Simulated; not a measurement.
# Ta3N3O defect cell, Ta3NO3 defect cell, Ta3N3 defect cell: relaxing cell and atoms

The task, for Ta3N3O defect cell, Ta3NO3 defect cell, Ta3N3 defect cell: 3 runs in a chain (relaxing cell and atoms).

Method: DFT PBEsol, scalar-relativistic, plane waves, PAW.

### 1 The starting structure

The structure is cubic, space group Pm-3m (No. 221). Conventional cell: a = 4.400 Å, b = 4.400 Å, c = 4.400 Å, α = 90.00°, β = 90.00°, γ = 90.00°. Ta (site symmetry 4/mmm) has 4 N at 2.20 Å and 2 O at 2.20 Å as nearest neighbours. Around N (site symmetry 4/mmm) lie 4 Ta at 2.20 Å. O (site symmetry m-3m) is surrounded by 6 Ta at 2.20 Å.

Coordinates:

```
Ta N O
1.0
     4.40000    0.00000    0.00000
     0.00000    4.40000    0.00000
     0.00000    0.00000    4.40000
Ta N O
3 3 1
Direct
  0.00000 0.50000 0.50000
  0.50000 0.00000 0.50000
  0.50000 0.50000 0.00000
  0.50000 0.00000 0.00000
  0.00000 0.50000 0.00000
  0.00000 0.00000 0.50000
  0.50000 0.50000 0.50000
```

### 2 Relaxing cell and atoms: Ta3N3O defect cell, no spin

File input.yaml:

```yaml
crystal:
  lattice:
    - [4.4, 0.0, 0.0]
    - [0.0, 4.4, 0.0]
    - [0.0, 0.0, 4.4]
  atoms:
    - { symbol: Ta, position: [0.0, 0.5, 0.5] }
    - { symbol: Ta, position: [0.5, 0.0, 0.5] }
    - { symbol: Ta, position: [0.5, 0.5, 0.0] }
    - { symbol: "N", position: [0.5, 0.0, 0.0] }
    - { symbol: "N", position: [0.0, 0.5, 0.0] }
    - { symbol: "N", position: [0.0, 0.0, 0.5] }
    - { symbol: O, position: [0.5, 0.5, 0.5] }
scf:
  occupations: { method: gaussian, width: 0.1 }
output:
  forces: true
  stress: false
  eigenvalues: true
hamiltonian:
  xc: pbesol
kpoints:
  mp_grid: { grid: [10, 10, 10] }
relax:
  f_tol: 0.01
  max_steps: 60
  cell: { stress_tol: 0.05 }
```

Command:

```bash
$ dft run input.yaml --threads 4 --pin off --max-ram 10240MiB --backend cpu --events-out ev --progress --plain --runs-dir out
```

Standard output:

```text
Warning: RAYON_NUM_THREADS=4 ignored (pool sized by the plan → 4); use --threads N
Engine: dft, aarch64-unknown-linux-gnu
Pseudopotentials: kind: paw
Pseudopotential: Ta, paw, valence charge 13, recommended cutoff 420 eV (normal), Ta.paw
Pseudopotential: N, paw, valence charge 5, recommended cutoff 420 eV (normal), N.paw
Pseudopotential: O, paw, valence charge 6, recommended cutoff 420 eV (normal), O.paw
Functional definition: PBEsol
  exchange = pbesol_x
  correlation = pbesol_c
Crystal: 7 atoms, lattice volume = 85.184 Å³
Basis set: ecut = 420 eV, 1743 PW (Γ), exchange–correlation on 60×60×60 points (8 copies of the dense FFT grid, shifted against one another)
Bands: 37, of which v1, the nominal top of the filled ones, is band 30 counted from 1 (29 counted from 0)
Symmetry: 48 space group operations
Space group: Pm-3m (ITA 221), of the structure as read, at distance tolerance 4.4e-5 Å
k-points: 56 of 1000
Non-local potential: Ta, projectors of the file, l = 0: 3, l = 1: 2, l = 2: 2, l = 3: 1
Non-local potential: N, projectors of the file, l = 0: 2, l = 1: 2, l = 2: 1
Non-local potential: O, projectors of the file, l = 0: 2, l = 1: 2, l = 2: 1
PAW form: soft (Blöchl's): semilocal exchange-correlation on the pseudo side does not see the compensation charge
PAW frozen core: Ta, regenerated for the run's functional, and the local potential with it (the file was generated under x = pbe(κ = 0.804, μ = 0.2195149727645171), c = pbe(β = 0.06672455060314922))
PAW frozen core: N, regenerated for the run's functional, and the local potential with it (the file was generated under x = pbe(κ = 0.804, μ = 0.2195149727645171), c = pbe(β = 0.06672455060314922))
PAW frozen core: O, regenerated for the run's functional, and the local potential with it (the file was generated under x = pbe(κ = 0.804, μ = 0.2195149727645171), c = pbe(β = 0.06672455060314922))
PAW one-centre angular grid: Ta, 590 points (default); XC on 64 Gauss nodes
PAW one-centre angular grid: N, 110 points (default); XC on 64 Gauss nodes
PAW one-centre angular grid: O, 110 points (default); XC on 64 Gauss nodes
Initial density: superposition of atomic densities (neutral atoms: chi_scale 0, normalization atom), corrected by the library's trained network
Initial wavefunctions: pseudopotential atomic-orbital guess
Functional: x = pbesol(κ = 0.804, μ = 0.12345679012345678), c = pbesol(β = 0.046)
SCF iter   1: F=—  HF=-31120.425096 eV  |F-HF|=—  |Δ(HF+E_count)|=         —  Δρ=1.50e-2  dr2=1.73e-1  ethr=1.77e-3  ⟨swp⟩=6.0  Hψ=8652  notcnv=0
preconditioner: auto → LDOS  [metal: Δε(μ)=0.025 eV  Ē_g=9.174 eV  σ=0.100 eV  W_gap=0.14  n_scr=26 (ndim 8)  ℏωp=24.1 eV  f_vac=0.018  D(μ)=1.97/eV (n_scr^D=18)  β→1.0]
SCF iter   2: F=—  HF=-31120.428432 eV  |F-HF|=—  |Δ(HF+E_count)|=   3.34e-3  Δρ=1.55e-2  dr2=1.80e-1  ethr=2.89e-4  ⟨swp⟩=2.5  Hψ=3873  notcnv=0  defer=100
SCF iter   3: F=—  HF=-31120.387815 eV  |F-HF|=—  |Δ(HF+E_count)|=   4.06e-2  Δρ=1.14e-3  dr2=7.01e-4  ethr=2.89e-4  ⟨swp⟩=2.0  Hψ=3217  notcnv=0  defer=100
SCF iter   4: F=—  HF=-31120.387778 eV  |F-HF|=—  |Δ(HF+E_count)|=   3.75e-5  Δρ=4.66e-4  dr2=1.29e-4  ethr=1.17e-6  ⟨swp⟩=2.1  Hψ=3006  notcnv=0  defer=100
SCF iter   5: F=—  HF=-31120.387756 eV  |F-HF|=—  |Δ(HF+E_count)|=   2.19e-5  Δρ=6.84e-5  dr2=2.73e-6  ethr=2.15e-7  ⟨swp⟩=2.0  Hψ=2902  notcnv=0  defer=100
SCF iter   6: F=—  HF=-31120.388288 eV  |F-HF|=—  |Δ(HF+E_count)|=   5.32e-4  Δρ=1.66e-5  dr2=1.48e-7  ethr=4.55e-9  ⟨swp⟩=2.7  Hψ=3854  notcnv=0  defer=61
SCF iter   7: F=-31120.388288 eV  HF=-31120.388288 eV  |F-HF|=3.27e-10  |Δ(HF+E_count)|=   1.30e-8  Δρ=1.41e-6  dr2=7.11e-10  ethr=1.67e-10  ⟨swp⟩=10.2  Hψ=8742  notcnv=0
SCF 1 converged in 7 iterations: F = -31120.388288 eV  dr2 = 7.11e-10
relax step   1: F+E_penalty+E_count = -31120.38828767 eV  Δ(F+E_penalty+E_count) = +0.000e0 eV  max|allowed force component| = 1.162e-28 eV/Å  Δτ_max = 0.0000 Å  P = -24.442 GPa  Ω = 85.184 Å³  (7 SCF iters, dr2 threshold 1.00e-7 eV, accepted)
Crystal: 7 atoms, lattice volume = 73.991 Å³
Basis set: ecut = 420 eV, 1419 PW (Γ), exchange–correlation on 60×60×60 points (8 copies of the dense FFT grid, shifted against one another)
Initial density: handed on by an earlier stage of this run
Initial wavefunctions: those handed on with the density
iter 1 solved again at ethr=7.13e-4 eV; its pass at ethr=3.10e-3 eV (dr2=4.28e-1 eV) is discarded
SCF iter   1: F=—  HF=-31120.979833 eV  |F-HF|=—  |Δ(HF+E_count)|=         —  Δρ=2.37e-2  dr2=4.27e-1  ethr=7.13e-4  ⟨swp⟩=1.2  Hψ=12929  notcnv=0
preconditioner: auto → Kerker (q_TF=auto, 2.635 Å⁻¹)  [metal: Δε(μ)=0.031 eV  Ē_g=10.366 eV  σ=0.100 eV  W_gap=0.17  n_scr=26 (ndim 8)  ℏωp=25.9 eV  f_vac=0.007  D(μ)=1.99/eV (n_scr^D=18)]
SCF iter   2: F=—  HF=-31120.881901 eV  |F-HF|=—  |Δ(HF+E_count)|=   9.79e-2  Δρ=7.70e-3  dr2=5.49e-2  ethr=7.12e-4  ⟨swp⟩=2.1  Hψ=3411  notcnv=0
SCF iter   3: F=—  HF=-31120.869476 eV  |F-HF|=—  |Δ(HF+E_count)|=   1.24e-2  Δρ=4.20e-3  dr2=1.97e-2  ethr=9.15e-5  ⟨swp⟩=1.2  Hψ=2573  notcnv=0
SCF iter   4: F=—  HF=-31120.863343 eV  |F-HF|=—  |Δ(HF+E_count)|=   6.13e-3  Δρ=1.16e-3  dr2=1.78e-3  ethr=3.29e-5  ⟨swp⟩=2.1  Hψ=3101  notcnv=0
SCF iter   5: F=—  HF=-31120.863702 eV  |F-HF|=—  |Δ(HF+E_count)|=   3.59e-4  Δρ=3.97e-4  dr2=2.42e-4  ethr=2.97e-6  ⟨swp⟩=2.0  Hψ=2950  notcnv=0
SCF iter   6: F=—  HF=-31120.864266 eV  |F-HF|=—  |Δ(HF+E_count)|=   5.64e-4  Δρ=3.81e-4  dr2=7.42e-5  ethr=4.04e-7  ⟨swp⟩=2.0  Hψ=2964  notcnv=0
SCF iter   7: F=—  HF=-31120.864259 eV  |F-HF|=—  |Δ(HF+E_count)|=   6.77e-6  Δρ=5.92e-5  dr2=6.28e-6  ethr=1.24e-7  ⟨swp⟩=2.0  Hψ=2881  notcnv=0
SCF iter   8: F=-31120.864260 eV  HF=-31120.864260 eV  |F-HF|=3.79e-8  |Δ(HF+E_count)|=   9.08e-7  Δρ=1.46e-5  dr2=1.25e-7  ethr=1.17e-9  ⟨swp⟩=8.2  Hψ=10890  notcnv=0
SCF 2 converged in 8 iterations: F = -31120.864260 eV  dr2 = 1.25e-7
relax step   2: F+E_penalty+E_count = -31120.86425995 eV  Δ(F+E_penalty+E_count) = -4.760e-1 eV  max|allowed force component| = 3.944e-30 eV/Å  Δτ_max = 0.0000 Å  P = +17.237 GPa  Ω = 73.991 Å³  energy of the carried Pulay correction = +4.011e-2 eV  (8 SCF iters, dr2 threshold 7.00e-7 eV, accepted)
Crystal: 7 atoms, lattice volume = 78.243 Å³
Basis set: ecut = 420 eV, 1551 PW (Γ), exchange–correlation on 60×60×60 points (8 copies of the dense FFT grid, shifted against one another)
iter 1 solved again at ethr=1.46e-4 eV; its pass at ethr=3.10e-3 eV (dr2=8.77e-2 eV) is discarded
SCF iter   1: F=—  HF=-31121.054667 eV  |F-HF|=—  |Δ(HF+E_count)|=         —  Δρ=1.05e-2  dr2=8.99e-2  ethr=1.46e-4  ⟨swp⟩=1.2  Hψ=11695  notcnv=0
preconditioner: auto → LDOS  [metal: Δε(μ)=0.017 eV  Ē_g=9.858 eV  σ=0.100 eV  W_gap=0.10  n_scr=26 (ndim 8)  ℏωp=25.2 eV  f_vac=0.021  D(μ)=1.93/eV (n_scr^D=18)  β→1.0]
SCF iter   2: F=—  HF=-31121.048253 eV  |F-HF|=—  |Δ(HF+E_count)|=   6.41e-3  Δρ=1.01e-2  dr2=7.20e-2  ethr=1.46e-4  ⟨swp⟩=2.0  Hψ=3407  notcnv=0
SCF iter   3: F=—  HF=-31121.031792 eV  |F-HF|=—  |Δ(HF+E_count)|=   1.65e-2  Δρ=1.11e-3  dr2=1.13e-3  ethr=1.20e-4  ⟨swp⟩=2.0  Hψ=3400  notcnv=0  defer=7
SCF iter   4: F=—  HF=-31121.031606 eV  |F-HF|=—  |Δ(HF+E_count)|=   1.86e-4  Δρ=1.47e-4  dr2=1.00e-5  ethr=1.88e-6  ⟨swp⟩=2.0  Hψ=3043  notcnv=0  defer=7
SCF iter   5: F=—  HF=-31121.032191 eV  |F-HF|=—  |Δ(HF+E_count)|=   5.85e-4  Δρ=4.02e-5  dr2=8.03e-7  ethr=1.17e-9  ⟨swp⟩=9.5  Hψ=10705  notcnv=0
SCF iter   6: F=-31121.032191 eV  HF=-31121.032191 eV  |F-HF|=5.27e-8  |Δ(HF+E_count)|=   1.99e-8  Δρ=1.46e-5  dr2=9.18e-8  ethr=1.17e-9  ⟨swp⟩=5.9  Hψ=7953  notcnv=0
SCF 3 converged in 6 iterations: F = -31121.032191 eV  dr2 = 9.18e-8
relax step   3: F+E_penalty+E_count = -31121.03219094 eV  Δ(F+E_penalty+E_count) = -1.679e-1 eV  max|allowed force component| = 3.373e-29 eV/Å  Δτ_max = 0.0000 Å  P = -2.427 GPa  Ω = 78.243 Å³  energy of the carried Pulay correction = +2.423e-2 eV  (6 SCF iters, dr2 threshold 7.00e-7 eV, accepted)
[... 10 lines left out ...]
relax step   4: F+E_penalty+E_count = -31121.03872694 eV  Δ(F+E_penalty+E_count) = -6.536e-3 eV  max|allowed force component| = 2.770e-29 eV/Å  Δτ_max = 0.0000 Å  P = -0.190 GPa  Ω = 77.692 Å³  energy of the carried Pulay correction = +2.624e-2 eV  (5 SCF iters, dr2 threshold 7.00e-7 eV, accepted)
[... 8 lines left out ...]
relax step   5: F+E_penalty+E_count = -31121.03892122 eV  Δ(F+E_penalty+E_count) = -1.943e-4 eV  max|allowed force component| = 1.200e-29 eV/Å  Δτ_max = 0.0000 Å  P = -0.002 GPa  Ω = 77.646 Å³  energy of the carried Pulay correction = +2.640e-2 eV  (4 SCF iters, dr2 threshold 9.06e-8 eV, accepted)
[... 9 lines left out ...]
relax step   6: F+E_penalty+E_count = -31121.02260755 eV  Δ(F+E_penalty+E_count) = +1.631e-2 eV  max|allowed force component| = 9.203e-30 eV/Å  Δτ_max = 0.0000 Å  P = -0.398 GPa  Ω = 77.646 Å³  stress off target by 3.98e-1 GPa  SCF on the basis re-selected at this cell (its energy is not comparable with the rows above)  (6 SCF iters)
[... 9 lines left out ...]
relax step   7: F+E_penalty+E_count = -31121.02307361 eV  Δ(F+E_penalty+E_count) = -4.661e-4 eV  max|allowed force component| = 2.149e-29 eV/Å  Δτ_max = 0.0000 Å  P = +0.003 GPa  Ω = 77.550 Å³  energy of the carried Pulay correction = +3.475e-4 eV  (4 SCF iters, dr2 threshold 3.96e-7 eV, accepted)
iter 1 solved again at ethr=3.76e-8 eV; its pass at ethr=3.10e-3 eV (dr2=2.25e-5 eV) is discarded
SCF iter   1: F=—  HF=-31121.021960 eV  |F-HF|=—  |Δ(HF+E_count)|=         —  Δρ=1.83e-5  dr2=6.70e-8  ethr=3.76e-8  ⟨swp⟩=4.8  Hψ=15843  notcnv=0
preconditioner: auto → LDOS  [metal: Δε(μ)=0.012 eV  Ē_g=9.950 eV  σ=0.100 eV  W_gap=0.06  n_scr=26 (ndim 8)  ℏωp=25.3 eV  f_vac=0.014  D(μ)=1.94/eV (n_scr^D=18)  β→1.0]
SCF iter   2: F=—  HF=-31121.022518 eV  |F-HF|=—  |Δ(HF+E_count)|=   5.58e-4  Δρ=1.60e-5  dr2=1.44e-7  ethr=1.12e-10  ⟨swp⟩=3.0  Hψ=5165  notcnv=0
SCF iter   3: F=—  HF=-31121.022518 eV  |F-HF|=—  |Δ(HF+E_count)|=   1.98e-8  Δρ=5.66e-6  dr2=5.93e-9  ethr=1.12e-10  ⟨swp⟩=2.0  Hψ=3047  notcnv=0
SCF iter   4: F=—  HF=-31121.022518 eV  |F-HF|=—  |Δ(HF+E_count)|=   3.96e-9  Δρ=2.18e-6  dr2=2.72e-9  ethr=9.88e-12  ⟨swp⟩=2.5  Hψ=3306  notcnv=0
SCF iter   5: F=—  HF=-31121.022518 eV  |F-HF|=—  |Δ(HF+E_count)|=  1.93e-10  Δρ=5.42e-7  dr2=1.54e-10  ethr=4.53e-12  ⟨swp⟩=2.0  Hψ=2996  notcnv=0
SCF iter   6: F=-31121.022518 eV  HF=-31121.022518 eV  |F-HF|=1.09e-11  |Δ(HF+E_count)|=  4.00e-11  Δρ=5.77e-8  dr2=7.31e-13  ethr=1.00e-12  ⟨swp⟩=6.2  Hψ=8022  notcnv=0
SCF 8 converged in 6 iterations: F = -31121.022518 eV  dr2 = 7.31e-13
relax step   8: F+E_penalty+E_count = -31121.02251815 eV  Δ(F+E_penalty+E_count) = +5.555e-4 eV  max|allowed force component| = 4.666e-29 eV/Å  Δτ_max = 0.0000 Å  P = -0.003 GPa  Ω = 77.550 Å³  stress off target by 2.98e-3 GPa  SCF on the basis re-selected at this cell (its energy is not comparable with the rows above)  (6 SCF iters)
basis re-selected at this cell: Δ(F+E_penalty+E_count) = +5.555e-4 eV, ΔP = -0.006 GPa vs the last step (what re-selecting the basis moved, of the pressure what is left beyond the Pulay correction that the steps carried, after the strain that the cell walked since its last selection, with what the two solves' SCF thresholds leave and, on support functions, any second-order correction that the steps lacked; it is no measure of the basis error at this ecutwfc). This SCF's stress stands 2.98e-3 GPa from its target on what of the cell is left free (relax.cell.stress_tol is 5.00e-2 GPa) and its largest allowed force component is 4.67e-29 eV/Å (relax.f_tol is 1.00e-2 eV/Å): within both
SCF converged after 6 iterations
Free energy (F): -31121.022518 eV
Harris-Foulkes:  -31121.022518 eV  (|F-HF|=1.09e-11)
Internal energy: -31121.012836 eV  (E = F + TS)
E sigma→0 (E₀):  -31121.017677 eV
Entropy (-TS):   -0.009682 eV (-1.383 meV/atom)
Fermi energy:    17.482184 eV
--- Per-component energies (eV) ---
  E_band       = -294.727147
  E_kinetic    = 1670.386273
  E_local      = -2722.072501  (includes V_loc(G=0)·N_el)
  E_nonlocal   = 237.485363
  E_hartree    = 947.734189
  E_xc         = -904.239150
  E_vxc        = -935.478167  (∫ρ·V_xc dr)
  E_paw        = -25338.649299  (= ΣΔE_a)
  E_vpaw       = -440.519990  (= ΣTr[D̂ρ^β])
  E_aug_tail   = 0.003491  (compensation charges beyond the density's cutoff)
  E_ewald      = -5012.421725
  E_core_change = 0.760524  (= ΣΔE_core)
  E_smearing   = -0.009682  (= −TS)
  E_closure    = 0.000000  (closes the sum)
  Σ components = -31121.022518   (vs F -31121.022518, Δ=0.00e0)
--- Forces (eV/Å), atoms counted from 1 ---
  atom   1  Ta     0.00000000    -0.00000000    -0.00000000
  atom   2  Ta     0.00000000     0.00000000    -0.00000000
  atom   3  Ta    -0.00000000    -0.00000000    -0.00000000
  atom   4  N     -0.00000000     0.00000000    -0.00000000
  atom   5  N      0.00000000    -0.00000000    -0.00000000
  atom   6  N     -0.00000000    -0.00000000    -0.00000000
  atom   7  O     -0.00000000    -0.00000000     0.00000000
  max |Σ_I F_I| component: 6.05e-29 eV/Å
--- Stress (GPa, compression-positive) ---
       -0.002982       0.000000       0.000000
       -0.000000      -0.002982      -0.000000
        0.000000      -0.000000      -0.002982
  P = ⅓ Tr σ = -0.0030 GPa (-0.030 kbar)
--- Band table (eV; the first three rows and the last of 56) ---
  k-point 0: bands = ["-51.7115", "-51.6249", "-51.6249", "-18.7815", "-18.7815", "-18.7815", "-18.0963", "-18.0963", "-18.0963", "-17.9943", "-17.9943", "-17.9943", "-6.6729", "1.1136", "2.2722", "2.2722", "9.1521", "9.1521", "9.1521", "13.0981", "13.0981", "13.0981", "13.4763", "13.4763", "13.4763", "14.9430", "14.9430", "14.9430", "16.0964", "16.0964", "16.0964", "18.1174", "18.1174", "18.1174", "18.6554", "18.6707", "18.6707"]
  k-point 1: bands = ["-51.7096", "-51.6268", "-51.6249", "-18.7740", "-18.7737", "-18.7737", "-18.0992", "-18.0992", "-18.0989", "-18.0150", "-17.9998", "-17.9998", "-6.6143", "1.1814", "2.2775", "2.3491", "8.9087", "9.1135", "9.1135", "12.8509", "12.8509", "13.1290", "13.1815", "13.7883", "13.7883", "14.4937", "15.0317", "15.0317", "15.8081", "15.8823", "15.8823", "18.0276", "18.4279", "18.4279", "18.6935", "18.7097", "19.2633"]
  k-point 2: bands = ["-51.7043", "-51.6321", "-51.6249", "-18.7525", "-18.7525", "-18.7523", "-18.1090", "-18.1090", "-18.1057", "-18.0710", "-18.0130", "-18.0130", "-6.4579", "1.3649", "2.2934", "2.5609", "8.3138", "9.0171", "9.0171", "12.4333", "12.5663", "12.5663", "13.2138", "13.5025", "14.1551", "14.1551", "15.3766", "15.3766", "15.3894", "15.4933", "15.4933", "17.7945", "18.7825", "18.7904", "19.0861", "19.0861", "20.5034"]
  k-point 55: bands = ["-51.6534", "-51.6534", "-51.6534", "-19.4461", "-18.5093", "-18.5093", "-18.5093", "-18.2239", "-18.2239", "-17.8301", "-17.8301", "-17.8301", "-4.8121", "3.8465", "3.8465", "3.8465", "6.0689", "6.0689", "6.0689", "9.9517", "10.3992", "10.3992", "10.3992", "10.8642", "10.8642", "10.8642", "15.6252", "15.6252", "19.3867", "19.3867", "19.3867", "20.0852", "20.0852", "20.0852", "21.4572", "21.4572", "21.5234"]
--- Relaxed structure (6 steps of the walk, 6 accepted, 2 SCFs on fresh bases) ---
  F+E_penalty+E_count = -31121.02251815 eV   max|allowed force component| = 4.666e-29 eV/Å   (the final SCF, on the basis selected at the relaxed cell)
  cell:  # Å, volume = 77.5500 Å³
    - [4.264426191204428, -2.8327219598695592e-33, 6.339519400274651e-34]
    - [-2.8327219598695592e-33, 4.264426191204428, 5.135813185032629e-34]
    - [6.339519400274651e-34, 2.5679065925163143e-34, 4.264426191204428]
  atoms:
    - { symbol: Ta, position: [3.618413834909232e-33, 0.49999999999999994, 0.49999999999999994] }
    - { symbol: Ta, position: [0.49999999999999994, -4.1686795333061055e-34, 0.49999999999999994] }
    - { symbol: Ta, position: [0.49999999999999994, 0.49999999999999994, -3.668437989309021e-34] }
    - { symbol: N, position: [0.49999999999999994, -1.0004830879933537e-33, 1.0004830879933191e-34] }
    - { symbol: N, position: [-1.1672302693253322e-34, 0.49999999999999994, 4.5021738959701615e-34] }
    - { symbol: N, position: [-2.5679065925163e-33, 2.8347020826475784e-34, 0.49999999999999994] }
    - { symbol: O, position: [0.49999999999999994, 0.49999999999999994, 0.49999999999999994] }
```

It took 42 s on 4 threads of Arm Neoverse N1, shared host; peak memory 0.49 GiB.

Relaxation path:

```
step  E - E(step 1) (eV/cell)  largest force component (eV/Å)  pressure (GPa)  volume (Å³)
   1                   0.0000                          0.0000          -24.44        85.18
   2                  -0.4760                          0.0000           17.24        73.99
   3                  -0.6439                          0.0000           -2.43        78.24
   4                  -0.6504                          0.0000           -0.19        77.69
   5                  -0.6506                          0.0000            0.00        77.65
   6                  -0.6343                          0.0000           -0.40        77.65
   7                  -0.6348                          0.0000            0.00        77.55
   8                  -0.6342                          0.0000            0.00        77.55
```

Step 1 is the start. Steps 6, 8 each repeat the geometry before them on a plane-wave basis chosen anew, so the energy can jump there without any move.

|  | before | after | change |
| --- | --- | --- | --- |
| a (Å) | 4.400 | 4.264 | -3.1 % |
| b (Å) | 4.400 | 4.264 | -3.1 % |
| c (Å) | 4.400 | 4.264 | -3.1 % |
| volume (Å³/atom) | 12.17 | 11.08 | -9.0 % |
| shortest distance (Å) | 2.200 | 2.132 | -3.1 % |
| space group (0.01 Å) | Pm-3m | Pm-3m | same |

The run keeps the 48 symmetry operations of the start, so it could not have lowered the symmetry.

(Continued in part 2 of 3.)
